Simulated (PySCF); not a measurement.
**Ra(amd)2: other functionals and bases at one geometry**

How far do other levels of theory move the description of Ra(amd)2, and what does each cost? It is a constructed species; whether it can be made isn't addressed.

The runs use PySCF 2.14.0; several levels, as the steps say, no spin–orbit coupling.

5 further runs of the same task are left out: 2 for a known fault of the program, 3 that didn't finish.

### 1 The system as given

13 atoms, charge 0, spin multiplicity 1.

Bond lengths: Ra1–N2 2.762 Å, Ra1–N3 2.762 Å, Ra1–C4 3.143 Å, Ra1–N8 2.762 Å, Ra1–N9 2.762 Å, Ra1–C10 3.143 Å, N2–C4 1.340 Å, N2–H6 1.026 Å, N3–C4 1.340 Å, N3–H7 1.026 Å, C4–H5 1.124 Å, N8–C10 1.340 Å, N8–H12 1.026 Å, N9–C10 1.340 Å, N9–H13 1.026 Å, C10–H11 1.124 Å. Angles: N2–Ra1–N3 50.4°, N2–Ra1–C4 25.2°, N2–Ra1–N8 145.0°, N2–Ra1–N9 145.0°, N2–Ra1–C10 154.8°, N3–Ra1–C4 25.2°, N3–Ra1–N8 145.0°, N3–Ra1–N9 145.0°, N3–Ra1–C10 154.8°, C4–Ra1–N8 154.8°, C4–Ra1–N9 154.8°, C4–Ra1–C10 180.0°, N8–Ra1–N9 50.4°, N8–Ra1–C10 25.2°, N9–Ra1–C10 25.2°, Ra1–N2–C4 93.5°, Ra1–N2–H6 155.9°, C4–N2–H6 110.6° and more.

Geometry (Å):

```
atom     x (Å)     y (Å)     z (Å)
 Ra1   0.00000   0.00000   0.00000
  N2   0.83099   0.83099   2.49948
  N3  -0.83099  -0.83099   2.49948
  C4   0.00000   0.00000   3.14273
  H5   0.00000   0.00000   4.26630
  H6   1.38092   1.38092   3.16823
  H7  -1.38092  -1.38092   3.16823
  N8   0.83099  -0.83099  -2.49948
  N9  -0.83099   0.83099  -2.49948
 C10   0.00000   0.00000  -3.14273
 H11   0.00000   0.00000  -4.26630
 H12   1.38092  -1.38092  -3.16823
 H13  -1.38092   1.38092  -3.16823
```

Formal oxidation states: Ra +2. Ligands: amd is formamidinate. An earlier session relaxed this geometry at BP86, Ra CRENBL with ECP78, N def2-SVP, C def2-SVP, H def2-SVP (singlet, point group D2d).

At BP86 on the finer grid: E = -322.848958 Eh, HOMO -4.31 eV, LUMO -1.07 eV, Mulliken charge on Ra1 +1.02 e, largest force component 0.006 eV/Å. 

Levels to run: BLYP; wB97X; CAM-B3LYP; r2SCAN; BP86, TZVP. Hardware: 4 threads of Arm Neoverse V1, shared host.

### 2 BLYP

Input file run.py (the lines that set the calculation):

```python
mol = gto.M(atom='''
Ra     0.00000     0.00000     0.00000
N      0.83099     0.83099     2.49948
N     -0.83099    -0.83099     2.49948
C      0.00000     0.00000     3.14273
H      0.00000     0.00000     4.26630
H      1.38092     1.38092     3.16823
H     -1.38092    -1.38092     3.16823
N      0.83099    -0.83099    -2.49948
N     -0.83099     0.83099    -2.49948
C      0.00000     0.00000    -3.14273
H      0.00000     0.00000    -4.26630
H      1.38092    -1.38092    -3.16823
H     -1.38092     1.38092    -3.16823''',
    basis={'Ra': 'CRENBL', 'N': 'def2-SVP', 'C': 'def2-SVP', 'H': 'def2-SVP'},
    ecp={'Ra': 'CRENBL'},
    charge=0, spin=0)
mf = dft.RKS(mol, xc='BLYP')
mf.grids.atom_grid = (75, 302)
mf = mf.density_fit()  # fitting sets: Ra AutoAux, N def2-universal-JKFIT, C def2-universal-JKFIT, H def2-universal-JKFIT
mf.conv_tol = 1e-08; mf.max_cycle = 55
mf.kernel(dm0)  # dm0: the density of the relaxed state
```

Command:

```
OMP_NUM_THREADS=4 python run.py
```

Standard output:

```text
init E= -322.64746977855
  HOMO = -0.148985912299889  LUMO = -0.0420290631270959  gap/eV = 2.91044
cycle= 1 E= -322.648778651876  delta_E= -0.00131  |g|= 0.0459  |ddm|= 0.348
  HOMO = -0.143251972551908  LUMO = -0.0437869554612789  gap/eV = 2.70658
cycle= 2 E= -322.64734509972  delta_E= 0.00143  |g|= 0.0921  |ddm|= 0.267
  HOMO = -0.149325390773517  LUMO = -0.044414396437956  gap/eV = 2.85477
cycle= 3 E= -322.649217693271  delta_E= -0.00187  |g|= 0.00663  |ddm|= 0.152
  HOMO = -0.149216806493929  LUMO = -0.044047097665846  gap/eV = 2.86181
cycle= 4 E= -322.649228301586  delta_E= -1.06e-05  |g|= 0.00217  |ddm|= 0.0273
  HOMO = -0.148994579381702  LUMO = -0.0440259589112806  gap/eV = 2.85634
cycle= 5 E= -322.649229657744  delta_E= -1.36e-06  |g|= 0.00049  |ddm|= 0.00522
  HOMO = -0.148998071261596  LUMO = -0.0440503207884611  gap/eV = 2.85577
cycle= 6 E= -322.64922971898  delta_E= -6.12e-08  |g|= 4.31e-05  |ddm|= 0.00216
  HOMO = -0.148991976664678  LUMO = -0.0440475443408097  gap/eV = 2.85568
cycle= 7 E= -322.649229719525  delta_E= -5.45e-10  |g|= 5.21e-06  |ddm|= 0.000168
  HOMO = -0.148991865845502  LUMO = -0.044047967831208  gap/eV = 2.85567
Extra cycle  E= -322.649229719481  delta_E= 4.46e-11  |g|= 1.45e-05  |ddm|= 4.46e-05
converged SCF energy = -322.649229719481
```

Run time: 6.9 s. Hardware: 4 threads of Arm Neoverse V1, shared host.

Result: E = -322.649230 Eh, HOMO -4.05 eV, LUMO -1.20 eV, Mulliken charge on Ra1 +0.96 e, largest force component 0.167 eV/Å. 

### 3 wB97X

Changes to run.py (the lines that set the calculation) since step 2:

```diff
@@ -17,3 +17,3 @@
     charge=0, spin=0)
-mf = dft.RKS(mol, xc='BLYP')
+mf = dft.RKS(mol, xc='WB97X')
 mf.grids.atom_grid = (75, 302)
```

Command:

```
OMP_NUM_THREADS=4 python run.py
```

Standard output:

```text
init E= -322.699731439848
  HOMO = -0.28579210171446  LUMO = 0.0346640458308849  gap/eV = 8.72006
cycle= 1 E= -322.709395902178  delta_E= -0.00966  |g|= 0.053  |ddm|= 1.13
  HOMO = -0.280215443828833  LUMO = 0.0371126680338439  gap/eV = 8.63494
cycle= 2 E= -322.709950612574  delta_E= -0.000555  |g|= 0.0368  |ddm|= 0.175
  HOMO = -0.28258319922272  LUMO = 0.0369109204113549  gap/eV = 8.69388
cycle= 3 E= -322.710273895391  delta_E= -0.000323  |g|= 0.0105  |ddm|= 0.0474
  HOMO = -0.281250292898963  LUMO = 0.0376014520308189  gap/eV = 8.67640
cycle= 4 E= -322.71030682451  delta_E= -3.29e-05  |g|= 0.00192  |ddm|= 0.0254
  HOMO = -0.28158623959965  LUMO = 0.0375959614033487  gap/eV = 8.68539
cycle= 5 E= -322.710308083139  delta_E= -1.26e-06  |g|= 0.000507  |ddm|= 0.00303
  HOMO = -0.281536724582364  LUMO = 0.0376268321754067  gap/eV = 8.68488
cycle= 6 E= -322.710308256013  delta_E= -1.73e-07  |g|= 5.87e-05  |ddm|= 0.00187
  HOMO = -0.281538828458615  LUMO = 0.037631840191364  gap/eV = 8.68508
cycle= 7 E= -322.710308259519  delta_E= -3.51e-09  |g|= 1.12e-05  |ddm|= 0.000303
  HOMO = -0.28153941061944  LUMO = 0.0376314494027621  gap/eV = 8.68508
Extra cycle  E= -322.710308259617  delta_E= -9.74e-11  |g|= 4.46e-06  |ddm|= 4.98e-05
converged SCF energy = -322.710308259617
```

Run time: 9.2 s. Hardware: 4 threads of Arm Neoverse V1, shared host.

Read off: E = -322.710308 Eh, HOMO -7.66 eV, LUMO 1.02 eV, Mulliken charge on Ra1 +1.16 e, largest force component 0.701 eV/Å. 

### 4 CAM-B3LYP

Changes to run.py (the lines that set the calculation) since step 3:

```diff
@@ -17,3 +17,3 @@
     charge=0, spin=0)
-mf = dft.RKS(mol, xc='WB97X')
+mf = dft.RKS(mol, xc='CAMB3LYP')
 mf.grids.atom_grid = (75, 302)
```

Command:

```
OMP_NUM_THREADS=4 python run.py
```

Standard output:

```text
init E= -322.607852615471
  HOMO = -0.249172062863796  LUMO = -0.000498412821567484  gap/eV = 6.76675
cycle= 1 E= -322.613472469422  delta_E= -0.00562  |g|= 0.0667  |ddm|= 1.17
  HOMO = -0.239148459410104  LUMO = 0.00039439410148745  gap/eV = 6.51829
cycle= 2 E= -322.613254322801  delta_E= 0.000218  |g|= 0.0741  |ddm|= 0.124
  HOMO = -0.245017702484687  LUMO = -0.00059928631756101  gap/eV = 6.65096
cycle= 3 E= -322.614424346545  delta_E= -0.00117  |g|= 0.00603  |ddm|= 0.0741
  HOMO = -0.244477905657054  LUMO = -0.000411360565736985  gap/eV = 6.64139
cycle= 4 E= -322.614434223209  delta_E= -9.88e-06  |g|= 0.000851  |ddm|= 0.0134
  HOMO = -0.244593550548263  LUMO = -0.000449449734643892  gap/eV = 6.64350
cycle= 5 E= -322.614434428743  delta_E= -2.06e-07  |g|= 0.000322  |ddm|= 0.00161
  HOMO = -0.244553128328107  LUMO = -0.000446913825356887  gap/eV = 6.64247
cycle= 6 E= -322.614434462515  delta_E= -3.38e-08  |g|= 5.75e-05  |ddm|= 0.000697
  HOMO = -0.244557748452199  LUMO = -0.000441771330066842  gap/eV = 6.64273
cycle= 7 E= -322.61443446398  delta_E= -1.46e-09  |g|= 8.46e-06  |ddm|= 0.000194
  HOMO = -0.244557190517354  LUMO = -0.000442734988761018  gap/eV = 6.64269
Extra cycle  E= -322.614434464004  delta_E= -2.35e-11  |g|= 3.97e-06  |ddm|= 4.77e-05
converged SCF energy = -322.614434464004
```

Wall time 9.3 s (4 threads of Arm Neoverse V1, shared host).

Result: E = -322.614434 Eh, HOMO -6.65 eV, LUMO -0.01 eV, Mulliken charge on Ra1 +1.10 e, largest force component 0.726 eV/Å. 

### 5 r2SCAN

Changes to run.py (the lines that set the calculation) since step 4:

```diff
@@ -17,3 +17,3 @@
     charge=0, spin=0)
-mf = dft.RKS(mol, xc='CAMB3LYP')
+mf = dft.RKS(mol, xc='R2SCAN')
 mf.grids.atom_grid = (75, 302)
```

Command:

```
OMP_NUM_THREADS=4 python run.py
```

Standard output:

```text
init E= -322.632722059937
  HOMO = -0.166853811682199  LUMO = -0.0271243743227245  gap/eV = 3.80223
cycle= 1 E= -322.635695759418  delta_E= -0.00297  |g|= 0.0447  |ddm|= 1.29
  HOMO = -0.161035736146731  LUMO = -0.0255103836773678  gap/eV = 3.68783
cycle= 2 E= -322.634606374215  delta_E= 0.00109  |g|= 0.0825  |ddm|= 0.134
  HOMO = -0.16384596482524  LUMO = -0.0259619243647293  gap/eV = 3.75202
cycle= 3 E= -322.636161145257  delta_E= -0.00155  |g|= 0.00383  |ddm|= 0.078
  HOMO = -0.163356695373209  LUMO = -0.0256561267238116  gap/eV = 3.74702
cycle= 4 E= -322.636164560802  delta_E= -3.42e-06  |g|= 0.00133  |ddm|= 0.0102
  HOMO = -0.163517293787516  LUMO = -0.0256491799326657  gap/eV = 3.75158
cycle= 5 E= -322.636164992924  delta_E= -4.32e-07  |g|= 0.000312  |ddm|= 0.00344
  HOMO = -0.163500167252121  LUMO = -0.0256731429038606  gap/eV = 3.75046
cycle= 6 E= -322.636165025249  delta_E= -3.23e-08  |g|= 3.52e-05  |ddm|= 0.00146
  HOMO = -0.163501237576532  LUMO = -0.0256730889291621  gap/eV = 3.75049
cycle= 7 E= -322.636165025522  delta_E= -2.73e-10  |g|= 4.81e-06  |ddm|= 0.00013
  HOMO = -0.163499879447829  LUMO = -0.0256728522734289  gap/eV = 3.75046
Extra cycle  E= -322.636165025509  delta_E= 1.26e-11  |g|= 8.44e-06  |ddm|= 2.65e-05
converged SCF energy = -322.636165025509
```

It took 11 s on 4 threads of Arm Neoverse V1, shared host.

Result: E = -322.636165 Eh, HOMO -4.45 eV, LUMO -0.70 eV, Mulliken charge on Ra1 +1.15 e, largest force component 0.389 eV/Å. 

### 6 BP86, TZVP

Basis: Ra CRENBL with ECP78, N def2-TZVP, C def2-TZVP, H def2-TZVP. 

Changes to run.py (the lines that set the calculation) since step 5:

```diff
@@ -14,6 +14,6 @@
 H     -1.38092     1.38092    -3.16823''',
-    basis={'Ra': 'CRENBL', 'N': 'def2-SVP', 'C': 'def2-SVP', 'H': 'def2-SVP'},
+    basis={'Ra': 'CRENBL', 'N': 'def2-TZVP', 'C': 'def2-TZVP', 'H': 'def2-TZVP'},
     ecp={'Ra': 'CRENBL'},
     charge=0, spin=0)
-mf = dft.RKS(mol, xc='R2SCAN')
+mf = dft.RKS(mol, xc='B88,P86')
 mf.grids.atom_grid = (75, 302)
@@ -21,2 +21,2 @@
 mf.conv_tol = 1e-08; mf.max_cycle = 55
-mf.kernel(dm0)  # dm0: the density of the relaxed state
+mf.kernel(dm0)  # dm0: free metal ions and neutral atoms
```

Command:

```
OMP_NUM_THREADS=4 python run.py
```

Standard output:

```text
init E= -330.233217850172
  HOMO = -0.14105529420681  LUMO = -0.115046703190403  gap/eV = 0.70773
cycle= 1 E= -322.513304518421  delta_E= 7.72  |g|= 1.66  |ddm|= 8.54
  HOMO = -0.260220067550629  LUMO = -0.184459274706281  gap/eV = 2.06156
cycle= 2 E= -322.126389716376  delta_E= 0.387  |g|= 2.05  |ddm|= 9.14
  HOMO = -0.176865434422894  LUMO = -0.0193486927634758  gap/eV = 4.28625
cycle= 3 E= -323.132736303913  delta_E= -1.01  |g|= 0.48  |ddm|= 2.33
  HOMO = -0.159951371369509  LUMO = -0.040945870587155  gap/eV = 3.23830
cycle= 4 E= -323.173939684952  delta_E= -0.0412  |g|= 0.283  |ddm|= 1.32
  HOMO = -0.177037997559381  LUMO = -0.0471786584085638  gap/eV = 3.53365
cycle= 5 E= -323.187794136271  delta_E= -0.0139  |g|= 0.0972  |ddm|= 0.331
  HOMO = -0.169867326363944  LUMO = -0.0411962145431648  gap/eV = 3.50132
cycle= 6 E= -323.190180645866  delta_E= -0.00239  |g|= 0.0103  |ddm|= 0.176
  HOMO = -0.170694091034004  LUMO = -0.0407379478076688  gap/eV = 3.53629
cycle= 7 E= -323.190206246604  delta_E= -2.56e-05  |g|= 0.00127  |ddm|= 0.0286
  HOMO = -0.170787149082934  LUMO = -0.0407956973599539  gap/eV = 3.53725
cycle= 8 E= -323.190206703615  delta_E= -4.57e-07  |g|= 0.000183  |ddm|= 0.00365
  HOMO = -0.170774255409657  LUMO = -0.0407875762318497  gap/eV = 3.53712
cycle= 9 E= -323.190206713246  delta_E= -9.63e-09  |g|= 1.74e-05  |ddm|= 0.000649
  HOMO = -0.170774852881111  LUMO = -0.0407873894866366  gap/eV = 3.53714
Extra cycle  E= -323.190206713281  delta_E= -3.42e-11  |g|= 1.55e-05  |ddm|= 9.93e-05
converged SCF energy = -323.190206713281
```

Run time: 22 s. Hardware: 4 threads of Arm Neoverse V1, shared host.

Read off: E = -323.190207 Eh, HOMO -4.65 eV, LUMO -1.11 eV, Mulliken charge on Ra1 +1.40 e, largest force component 0.364 eV/Å. 

### 7 Results

| level | state | HOMO (eV) | gap (eV) | charge on Ra1 (e) | dipole (D) | largest force (eV/Å) | basis functions | time |
| --- | --- | --- | --- | --- | --- | --- | --- | --- |
| BP86 (relaxed here) | singlet | -4.31 | 3.24 | 1.02 | 0.00 | 0.01 | 154 | 19 s |
| BLYP | singlet | -4.05 | 2.86 | 0.96 | 0.00 | 0.17 | 154 | 6.9 s |
| wB97X | singlet | -7.66 | 8.69 | 1.16 | 0.00 | 0.70 | 154 | 9.2 s |
| CAM-B3LYP | singlet | -6.65 | 6.64 | 1.10 | 0.00 | 0.73 | 154 | 9.3 s |
| r2SCAN | singlet | -4.45 | 3.75 | 1.15 | 0.00 | 0.39 | 154 | 11 s |
| BP86, TZVP | singlet | -4.65 | 3.54 | 1.40 | 0.00 | 0.36 | 262 | 22 s |

Times are on 4 threads of Arm Neoverse V1, shared host; the first row also made further properties.

In one basis the HOMO–LUMO gap runs from 2.86 eV (BLYP) to 8.69 eV (wB97X). The largest leftover force, 0.73 eV/Å with CAM-B3LYP, stands at a geometry relaxed at another level. The Mulliken charge on Ra spans +0.96 to +1.40 e over the levels. Total energies of different levels can't be compared. Spin–orbit coupling is left out throughout.
